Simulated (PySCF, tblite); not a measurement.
# C₄H₁₅GeNSi₂: geometry, infrared bands and NMR shifts

Aim: predict the infrared bands and NMR shifts of C₄H₁₅GeNSi₂ (`C=CN([SiH2][SiH3])[C@H](C)[GeH3]`).

Programs: tblite 0.8.0 and PySCF 2.14.0, with density-fitted response routines of our own. Each step states its level of theory. These are calculated values for one molecule in the gas phase, unless marked as measured. Atoms count from 0, in the outputs and in this text.

### 1 Starting geometry

23 atoms, charge 0, multiplicity 1; geometry from: force field or distance geometry start.

Bonds of the start (Å): C0–C1 1.35, C1–N2 1.44, N2–Si3 1.80, Si3–Si4 2.24, N2–C5 1.49, C5–C6 1.53, C5–Ge7 1.94, C0–H8 1.08, C0–H9 1.09, C1–H10 1.08, Si3–H11 1.47, Si3–H12 1.45, Si4–H13 1.48, Si4–H14 1.47, Si4–H15 1.47, C5–H16 1.11, C6–H17 1.10, C6–H18 1.12, C6–H19 1.10, Ge7–H20 1.54, Ge7–H21 1.55, Ge7–H22 1.54.

### 2 Geometry optimisation with GFN2-xTB

Job settings and geometry (Å):

```
{"job": {"kind": "relax", "xc": "GFN2-xTB", "basis": "xTB"}, "charge": 0, "multiplicity": 1}
C      0.399000     0.180100     2.548600
C     -0.392200     0.281900     1.459100
N      0.126100     0.497400     0.134200
Si     1.871300     0.343700    -0.291500
Si     2.508700    -1.781400     0.045800
C     -0.824400     0.805300    -0.965800
C     -1.608600     2.086800    -0.681000
Ge    -2.020500    -0.696800    -1.274100
H      1.470700     0.266300     2.504100
H     -0.065300     0.023600     3.524700
H     -1.459500     0.204000     1.620900
H      2.668400     1.241700     0.552900
H      2.097600     0.679900    -1.684500
H      3.932700    -1.924500    -0.322200
H      1.689500    -2.653700    -0.805400
H      2.314600    -2.139400     1.462900
H     -0.267800     0.968600    -1.912100
H     -0.910300     2.915900    -0.473900
H     -2.280200     1.956200     0.203600
H     -2.224000     2.351100    -1.553600
H     -1.188000    -1.976700    -1.499500
H     -2.964600    -0.900100    -0.059000
H     -2.877900    -0.406100    -2.524300
```

Command:

```
OMP_NUM_THREADS=1 python probes_run.py task.json out
```

The driver reads the jobs from task.json and runs them one after another.

The log of the run:

```text
step      E/eV     max force
  0    -666.10209    1.982
  1    -666.25139    0.936
  2    -666.35097    0.903
  3    -666.39966    0.619
  4    -666.46118    0.490
  5    -666.50362    0.511
  6    -666.53310    0.498
  7    -666.55752    0.551
  8    -666.57684    0.321
  9    -666.58725    0.255
 10    -666.59377    0.177
 11    -666.59888    0.234
 12    -666.60281    0.175
 13    -666.60514    0.097
 14    -666.60628    0.057
 15    -666.60705    0.071
 16    -666.60787    0.063
 17    -666.60856    0.056
 18    -666.60898    0.039
 19    -666.60921    0.037
 20    -666.60941    0.033
 21    -666.60965    0.039
 22    -666.60993    0.040
 23    -666.61016    0.033
 24    -666.61033    0.026
 25    -666.61049    0.028
 26    -666.61067    0.033
 27    -666.61086    0.038
 28    -666.61107    0.033
 29    -666.61129    0.041
 30    -666.61155    0.038
 31    -666.61183    0.044
 32    -666.61208    0.044
 33    -666.61227    0.032
 34    -666.61243    0.029
 35    -666.61263    0.036
 36    -666.61287    0.056
 37    -666.61314    0.053
 38    -666.61339    0.033
 39    -666.61364    0.037
 40    -666.61389    0.041
 41    -666.61414    0.042
 42    -666.61435    0.031
 43    -666.61452    0.027
 44    -666.61469    0.028
 45    -666.61487    0.039
 46    -666.61505    0.038
 47    -666.61523    0.032
 48    -666.61539    0.026
 49    -666.61555    0.043
 50    -666.61571    0.043
 51    -666.61589    0.026
 52    -666.61606    0.029
 53    -666.61621    0.029
 54    -666.61637    0.040
 55    -666.61658    0.039
 56    -666.61691    0.057
 57    -666.61740    0.076
 58    -666.61801    0.071
 59    -666.61859    0.056
 60    -666.61911    0.052
 61    -666.61960    0.055
 62    -666.62018    0.071
 63    -666.62078    0.064
 64    -666.62097    0.068
 65    -666.62145    0.037
 66    -666.62164    0.031
 67    -666.62197    0.033
 68    -666.62219    0.038
 69    -666.62265    0.054
 70    -666.62309    0.054
 71    -666.62367    0.045
 72    -666.62421    0.043
 73    -666.62472    0.048
 74    -666.62523    0.060
 75    -666.62574    0.059
 76    -666.62623    0.046
 77    -666.62672    0.052
 78    -666.62732    0.055
 79    -666.62794    0.080
 80    -666.62896    0.079
 81    -666.62998    0.063
 82    -666.63104    0.057
 83    -666.63126    0.051
 84    -666.63166    0.038
 85    -666.63226    0.055
 86    -666.63250    0.051
 87    -666.63283    0.046
 88    -666.63301    0.043
 89    -666.63322    0.042
 90    -666.63341    0.049
 91    -666.63357    0.040
 92    -666.63369    0.035
 93    -666.63383    0.037
 94    -666.63406    0.046
 95    -666.63436    0.062
 96    -666.63466    0.057
 97    -666.63489    0.037
 98    -666.63507    0.031
 99    -666.63528    0.045
100    -666.63555    0.058
101    -666.63577    0.046
102    -666.63593    0.029
103    -666.63607    0.027
104    -666.63622    0.039
105    -666.63638    0.044
106    -666.63651    0.031
107    -666.63662    0.022
108    -666.63670    0.022
109    -666.63677    0.025
110    -666.63684    0.023
111    -666.63690    0.014
112    -666.63693    0.014
113    -666.63696    0.013
114    -666.63699    0.014
115    -666.63702    0.013
116    -666.63705    0.010
117    -666.63707    0.012
118    -666.63710    0.013
119    -666.63714    0.017
120    -666.63718    0.019
121    -666.63723    0.016
122    -666.63727    0.014
123    -666.63731    0.014
124    -666.63736    0.016
125    -666.63742    0.019
126    -666.63748    0.018
127    -666.63753    0.015
128    -666.63759    0.015
129    -666.63766    0.019
130    -666.63775    0.019
131    -666.63783    0.018
132    -666.63791    0.021
133    -666.63799    0.022
134    -666.63808    0.022
135    -666.63818    0.020
136    -666.63828    0.021
137    -666.63836    0.020
138    -666.63845    0.016
139    -666.63853    0.019
140    -666.63861    0.020
141    -666.63869    0.018
142    -666.63877    0.018
143    -666.63885    0.021
144    -666.63894    0.024
145    -666.63903    0.025
146    -666.63913    0.019
147    -666.63920    0.015
148    -666.63925    0.013
149    -666.63929    0.016
150    -666.63935    0.018
151    -666.63941    0.021
152    -666.63947    0.016
153    -666.63951    0.016
154    -666.63954    0.018
155    -666.63957    0.017
156    -666.63961    0.012
157    -666.63965    0.012
158    -666.63968    0.014
159    -666.63971    0.017
160    -666.63976    0.019
161    -666.63982    0.016
162    -666.63987    0.013
163    -666.63992    0.015
164    -666.63995    0.016
165    -666.64000    0.020
166    -666.64004    0.020
167    -666.64009    0.015
168    -666.64016    0.019
169    -666.64023    0.022
170    -666.64032    0.025
171    -666.64039    0.019
172    -666.64044    0.018
173    -666.64050    0.017
174    -666.64056    0.019
175    -666.64062    0.022
176    -666.64068    0.018
177    -666.64074    0.021
178    -666.64081    0.017
179    -666.64089    0.021
180    -666.64095    0.016
181    -666.64102    0.016
182    -666.64107    0.015
183    -666.64111    0.014
184    -666.64115    0.014
185    -666.64120    0.015
186    -666.64127    0.020
187    -666.64137    0.022
188    -666.64149    0.026
189    -666.64160    0.021
190    -666.64169    0.021
191    -666.64176    0.026
192    -666.64187    0.030
193    -666.64202    0.034
194    -666.64218    0.031
195    -666.64234    0.027
196    -666.64253    0.025
197    -666.64270    0.025
198    -666.64266    0.056
199    -666.64291    0.029
200    -666.64300    0.028
201    -666.64338    0.034
202    -666.64351    0.027
203    -666.64368    0.025
204    -666.64394    0.031
205    -666.64411    0.034
206    -666.64435    0.041
207    -666.64475    0.052
208    -666.64332    0.193
209    -666.64547    0.052
210    -666.64586    0.059
211    -666.64456    0.224
212    -666.64721    0.047
213    -666.64777    0.046
214    -666.64520    0.222
215    -666.64879    0.039
216    -666.64932    0.043
217    -666.64685    0.245
218    -666.65060    0.043
219    -666.65126    0.041
220    -666.65145    0.173
221    -666.65297    0.042
222    -666.65345    0.042
223    -666.65436    0.051
224    -666.65468    0.041
225    -666.65511    0.033
226    -666.65542    0.034
227    -666.65569    0.035
228    -666.65590    0.038
229    -666.65618    0.033
230    -666.65638    0.025
231    -666.65657    0.024
232    -666.65676    0.026
233    -666.65690    0.032
234    -666.65711    0.038
235    -666.65741    0.036
236    -666.65773    0.043
237    -666.65801    0.044
238    -666.65822    0.043
239    -666.65833    0.034
240    -666.65844    0.029
241    -666.65860    0.025
242    -666.65871    0.018
243    -666.65877    0.018
244    -666.65882    0.014
245    -666.65886    0.011
246    -666.65888    0.011
247    -666.65891    0.011
248    -666.65894    0.009
```

The steps of the relaxation: (not every step is listed)

```
step  energy from step 0 (eV)  largest force (eV/Å)
   0                   0.0000                1.9822
   1                  -0.1493                0.9362
   2                  -0.2489                0.9032
   3                  -0.2976                0.6187
   4                  -0.3591                0.4898
   5                  -0.4015                0.5108
   6                  -0.4310                0.4977
   7                  -0.4554                0.5515
   8                  -0.4747                0.3212
  31                  -0.5097                0.0445
  54                  -0.5143                0.0400
  77                  -0.5246                0.0516
 100                  -0.5335                0.0584
 123                  -0.5352                0.0137
 146                  -0.5370                0.0194
 169                  -0.5381                0.0221
 192                  -0.5398                0.0304
 215                  -0.5467                0.0395
 238                  -0.5561                0.0426
 243                  -0.5567                0.0184
 244                  -0.5567                0.0143
 245                  -0.5568                0.0112
 246                  -0.5568                0.0110
 247                  -0.5568                0.0110
 248                  -0.5569                0.0091
```

Distances of close pairs at the start and the end, largest changes first:

```
   bond  before (Å)  after (Å)  change (Å)
Si3–Si4       2.244      2.307      +0.063
  C1–N2       1.439      1.376      -0.063
 C5–Ge7       1.945      2.007      +0.062
 N2–Si3       1.803      1.741      -0.062
Ge7–H21       1.552      1.501      -0.051
Ge7–H20       1.543      1.497      -0.046
Ge7–H22       1.544      1.499      -0.045
  N2–C5       1.486      1.445      -0.041
```

The next job starts from the end point, and lists it.

### 3 Vibrational analysis with GFN2-xTB

Job settings and geometry (Å):

```
{"job": {"kind": "ir", "xc": "GFN2-xTB", "basis": "xTB"}, "charge": 0, "multiplicity": 1}
C      0.274286    -0.203171     2.340243
C     -0.395182    -0.100937     1.198640
N      0.109494     0.278504    -0.023420
Si     1.822881     0.390329    -0.310552
Si     2.850543    -1.572260     0.334972
C     -0.860637     0.775286    -0.972086
C     -1.389219     2.147811    -0.564656
Ge    -2.374503    -0.503107    -1.291298
H      1.310426     0.071404     2.432237
H     -0.213124    -0.560107     3.228680
H     -1.456705    -0.345221     1.177507
H      2.356625     1.615034     0.321789
H      1.895015     0.653153    -1.755898
H      3.746227    -2.052117    -0.723897
H      1.934480    -2.675036     0.639862
H      3.697162    -1.390630     1.518947
H     -0.345535     0.880578    -1.931373
H     -0.569929     2.862001    -0.490469
H     -1.884660     2.090510     0.403967
H     -2.106758     2.509007    -1.300710
H     -1.944994    -1.932873    -1.174013
H     -3.544822    -0.304258    -0.372749
H     -2.915822    -0.310172    -2.675645
```

The log of the run:

```text
mode    cm-1     km/mol
  1      29.5      0.05
  2      46.3      0.34
  3      84.0      0.07
  4      99.8      0.46
  5     110.3      0.36
  6     135.6      0.77
  7     157.6      1.20
  8     181.2      2.38
  9     212.4      0.43
 10     219.5      0.02
 11     230.5      4.05
 12     276.4      3.06
 13     381.0     30.99
 14     401.6     47.44
 15     447.4     61.67
 16     454.4     51.00
 17     475.1      2.58
 18     486.8      0.27
 19     494.5     45.80
 20     535.3      4.14
 21     607.7     16.25
 22     633.8     73.35
 23     643.3     38.77
 24     693.1    148.83
 25     727.5    660.99
 26     769.6    421.34
 27     792.3    340.22
 28     801.5    112.42
 29     813.0     84.15
 30     815.2    100.14
 31     841.1    134.88
 32     853.1    118.60
 33     878.8    134.38
 34     970.7     24.29
 35     977.9     27.24
 36     983.3      2.15
 37    1020.6      5.60
 38    1082.1      1.78
 39    1153.4    117.08
 40    1204.2     51.16
 41    1261.5     62.71
 42    1315.6      8.36
 43    1343.3     55.78
 44    1400.2      7.50
 45    1413.7     32.69
 46    1479.8      2.89
 47    1497.8      1.57
 48    1693.0    161.05
 49    1947.2    147.22
 50    2037.8    423.11
 51    2055.5    496.89
 52    2108.2    304.91
 53    2178.8    158.64
 54    2219.8    453.03
 55    2224.8    338.80
 56    2235.4    229.74
 57    2922.2     41.98
 58    2955.5     76.60
 59    3001.1     37.77
 60    3005.3     41.60
 61    3011.9     21.37
 62    3112.7     32.52
 63    3147.2     43.63
```

The strongest bands and the atoms that carry them (share of the mass-weighted mode):

```
cm⁻¹  km/mol                                   atoms
 728   661.0   H12 24 %, Si3 15 %, C5 12 %, H11 11 %
 770   421.3            H20 33 %, H21 27 %, H22 26 %
 792   340.2  H14 22 %, H12 21 %, H15 18 %, H11 12 %
2038   423.1                      H21 52 %, H22 36 %
2056   496.9                      H20 61 %, H22 35 %
2108   304.9                                H11 92 %
2220   453.0                                H13 87 %
2225   338.8                                H15 84 %
```

### 4 Nuclear shieldings: PBE0/pcSseg-1

The job, as its differences from that of step 3:

```diff
@@ -1,2 +1,2 @@
-{"job": {"kind": "ir", "xc": "GFN2-xTB", "basis": "xTB"}, "charge": 0, "multiplicity": 1}
+{"job": {"kind": "nmr", "xc": "PBE0", "basis": "pcSseg-1"}, "charge": 0, "multiplicity": 1}
 C      0.274286    -0.203171     2.340243
```

With the program's defaults for keys left out, this is: GIAO PBE0/pcSseg-1 NMR shielding, non-relativistic, gas phase.

The log of the run:

```text
coarse grid: 83160 points
cycle   1  E = -2871.0374492670  dE = -4.095e-02  |g| = 9.132e-01  |ddm| = 4.340e+00
cycle   2  E = -2871.0147658115  dE =  2.268e-02  |g| = 9.152e-01  |ddm| = 1.089e+00
cycle   3  E = -2871.1134052752  dE = -9.864e-02  |g| = 9.500e-02  |ddm| = 6.976e-01
cycle   4  E = -2871.1148871024  dE = -1.482e-03  |g| = 3.711e-02  |ddm| = 1.110e-01
cycle   5  E = -2871.1152035025  dE = -3.164e-04  |g| = 7.954e-03  |ddm| = 3.328e-02
cycle   6  E = -2871.1152157972  dE = -1.229e-05  |g| = 3.530e-03  |ddm| = 1.055e-02
cycle   7  E = -2871.1152185872  dE = -2.790e-06  |g| = 9.783e-04  |ddm| = 4.053e-03
final grid: 173296 points
cycle   8  E = -2871.1152484131  dE =  2.907e-07  |g| = 1.656e-03  |ddm| = 3.991e-03
cycle   9  E = -2871.1152468608  dE =  1.552e-06  |g| = 3.055e-03  |ddm| = 4.372e-03
cycle  10  E = -2871.1152490464  dE = -2.186e-06  |g| = 2.146e-04  |ddm| = 2.850e-03
cycle  11  E = -2871.1152490570  dE = -1.069e-08  |g| = 2.665e-05  |ddm| = 2.156e-04
cycle  12  E = -2871.1152490572  dE = -1.742e-10  |g| = 6.629e-06  |ddm| = 3.492e-05
converged SCF energy = -2871.1152490572

GIAO shielding tensors (ppm)
atom      isotropic    diamagn.    paramagn.     s11        s22        s33       span
  0 C       93.933     257.637    -163.704      7.906    109.949    163.944    156.038
  1 C       37.137     256.166    -219.028    -69.550     54.670    126.292    195.842
  2 N      184.212     332.681    -148.469    135.715    200.145    216.776     81.061
  3 Si     396.173     883.711    -487.538    329.078    379.634    479.809    150.731
  4 Si     469.146     881.021    -411.875    453.651    470.044    483.743     30.093
  5 C      132.715     243.907    -111.192    104.537    121.789    171.820     67.282
  6 C      162.551     247.319     -84.768    148.629    155.448    183.577     34.948
  7 Ge    1557.220    2756.691   -1199.471   1441.481   1527.151   1703.027    261.546
  8 H       27.867      34.119      -6.252     24.089     27.001     32.513      8.424
  9 H       27.446      30.822      -3.375     24.855     25.984     31.499      6.644
 10 H       25.364      34.221      -8.857     21.350     23.341     31.403     10.054
 11 H       26.430      31.086      -4.655     22.231     24.868     32.192      9.962
 12 H       26.931      32.159      -5.228     23.093     26.998     30.701      7.608
 13 H       28.394      29.159      -0.765     24.753     25.874     34.556      9.803
 14 H       28.016      30.044      -2.028     24.024     27.702     32.323      8.299
 15 H       28.143      29.320      -1.176     24.391     26.065     33.973      9.582
 16 H       28.275      33.497      -5.222     23.990     29.543     31.292      7.302
 17 H       30.207      30.183       0.024     25.487     28.572     36.563     11.075
 18 H       30.272      30.549      -0.277     26.858     29.280     34.678      7.820
 19 H       30.638      29.311       1.327     25.632     28.729     37.554     11.923
 20 H       28.125      30.325      -2.200     21.228     23.979     39.168     17.940
 21 H       27.902      30.159      -2.257     21.537     23.418     38.752     17.215
 22 H       28.153      29.803      -1.650     21.626     22.813     40.020     18.395
```

Run time: 1.8 min. Hardware: 1 thread of Arm Neoverse N1, shared host; peak memory 1.1 GiB.

Shifts follow as δ = σ(reference) − σ, with reference shieldings (ppm) from runs at the same level and on the same kind of geometry: ¹H TMS 31.72, ¹³C TMS 186.9, ²⁹Si TMS 349.2, ¹⁵N NH3 267.7, ⁷³Ge GeMe4 1331. The references are single molecules in the gas phase, so shifts against H2O, NH3, PH3, H3PO4 or CFCl3 are not on the usual liquid scales and can be off by tens of ppm. Atoms listed in one row are averaged.

| atoms | environment | σ (ppm) | δ (ppm) |
| --- | --- | --- | --- |
| C1 | alkene carbon bearing nitrogen | 37.1 | 149.8 |
| C0 | β carbon of an enol-ether or enamine type C=C | 93.9 | 93.0 |
| C5 | sp3 CH bonded to Ge and N | 132.7 | 54.2 |
| C6 | methyl carbon | 162.6 | 24.4 |
| H10 | hydrogen on an alkene carbon bearing nitrogen | 25.36 | 6.35 |
| H11 | hydrogen on a silicon bonded to N, Si | 26.43 | 5.29 |
| H12 | hydrogen on a silicon bonded to N, Si | 26.93 | 4.79 |
| H9 | hydrogen on a β carbon of an enol-ether or enamine type C=C | 27.45 | 4.27 |
| H8 | hydrogen on a β carbon of an enol-ether or enamine type C=C | 27.87 | 3.85 |
| H20, H21, H22 | hydrogen on a germanium bonded to C | 28.06 | 3.66 |
| H13, H14, H15 | hydrogen on a silicon bonded to Si | 28.18 | 3.53 |
| H16 | hydrogen on an sp3 CH bonded to Ge and N | 28.27 | 3.44 |
| H17, H18, H19 | hydrogen on a methyl carbon | 30.37 | 1.34 |
| N2 | enamine nitrogen | 184.2 | 83.5 |
| Si3 | silicon bonded to N, Si, 2 H | 396.2 | -47.0 |
| Si4 | silicon bonded to Si, 3 H | 469.1 | -120.0 |
| Ge7 | germanium bonded to C, 3 H | 1557 | -226 |

Charges from the same density, by scheme (e):

```
atoms  Mulliken    IAO  Hirshfeld  ESP fit
   C0     -0.25  -0.42      -0.15    -0.60
   C1      0.09  -0.03       0.00     0.01
   N2     -0.73  -0.44      -0.15    -0.29
  Si3      0.45   0.58       0.29     0.35
  Si4      0.15   0.27       0.21     0.15
   C5     -0.34  -0.21      -0.04     0.21
   C6     -0.18  -0.42      -0.13    -0.48
  Ge7      0.20   0.43       0.29     0.10
```

Mayer bond orders: C0–C1 1.89, C1–N2 1.03, N2–Si3 0.87, Si3–Si4 0.90, N2–C5 0.93, C5–C6 1.00, C5–Ge7 0.89.

### 5 Results

| quantity | value |
| --- | --- |
| strongest single infrared mode (GFN2-xTB) | 728 cm⁻¹, 661 km/mol |
| zero-point energy (GFN2-xTB) | 103.3 kcal/mol |
| ¹³C shifts against TMS (PBE0/pcSseg-1) | 149.8, 93.0, 54.2, 24.4 ppm |
| ¹H shifts against TMS (PBE0/pcSseg-1, means over atoms taken as alike) | 6.35, 5.29, 4.79, 4.27, 3.85, 3.66, 3.53, 3.44, 1.34 ppm |
| ¹⁵N shifts against NH3 (PBE0/pcSseg-1) | 83.5 ppm |
| ²⁹Si shifts against TMS (PBE0/pcSseg-1) | -47.0, -120.0 ppm |
| ⁷³Ge shifts against GeMe4 (PBE0/pcSseg-1) | -226 ppm |

In words: The optimisation took 248 steps and gained 0.557 eV; among the close pairs (by a distance rule), Si3–Si4 changed most, from 2.244 to 2.307 Å. No mode is imaginary among the 63: a minimum at this level. The strongest single mode, at 728 cm⁻¹, has its largest shares on H12, Si3, C5 and H11 (the list is cut at 4 atoms). GFN2-xTB is a fitted tight-binding method: band positions and strengths are rough. Its intensities can rank the bands wrongly. C1 (alkene carbon bearing nitrogen) lies farthest downfield among carbon, at 149.8 ppm; an sp2 carbon further deshielded by the attached heteroatom. The most deshielded hydrogen is H10 (hydrogen on an alkene carbon bearing nitrogen), at 6.35 ppm: attached to an sp2 carbon and in the plane of the double bond. At PBE0/pcSseg-1: Shielding is most anisotropic at Ge7 (span 262 ppm, paramagnetic term -1199 ppm). Spin-orbit coupling is left out, which matters for shieldings and couplings at and beside the heavy atoms.
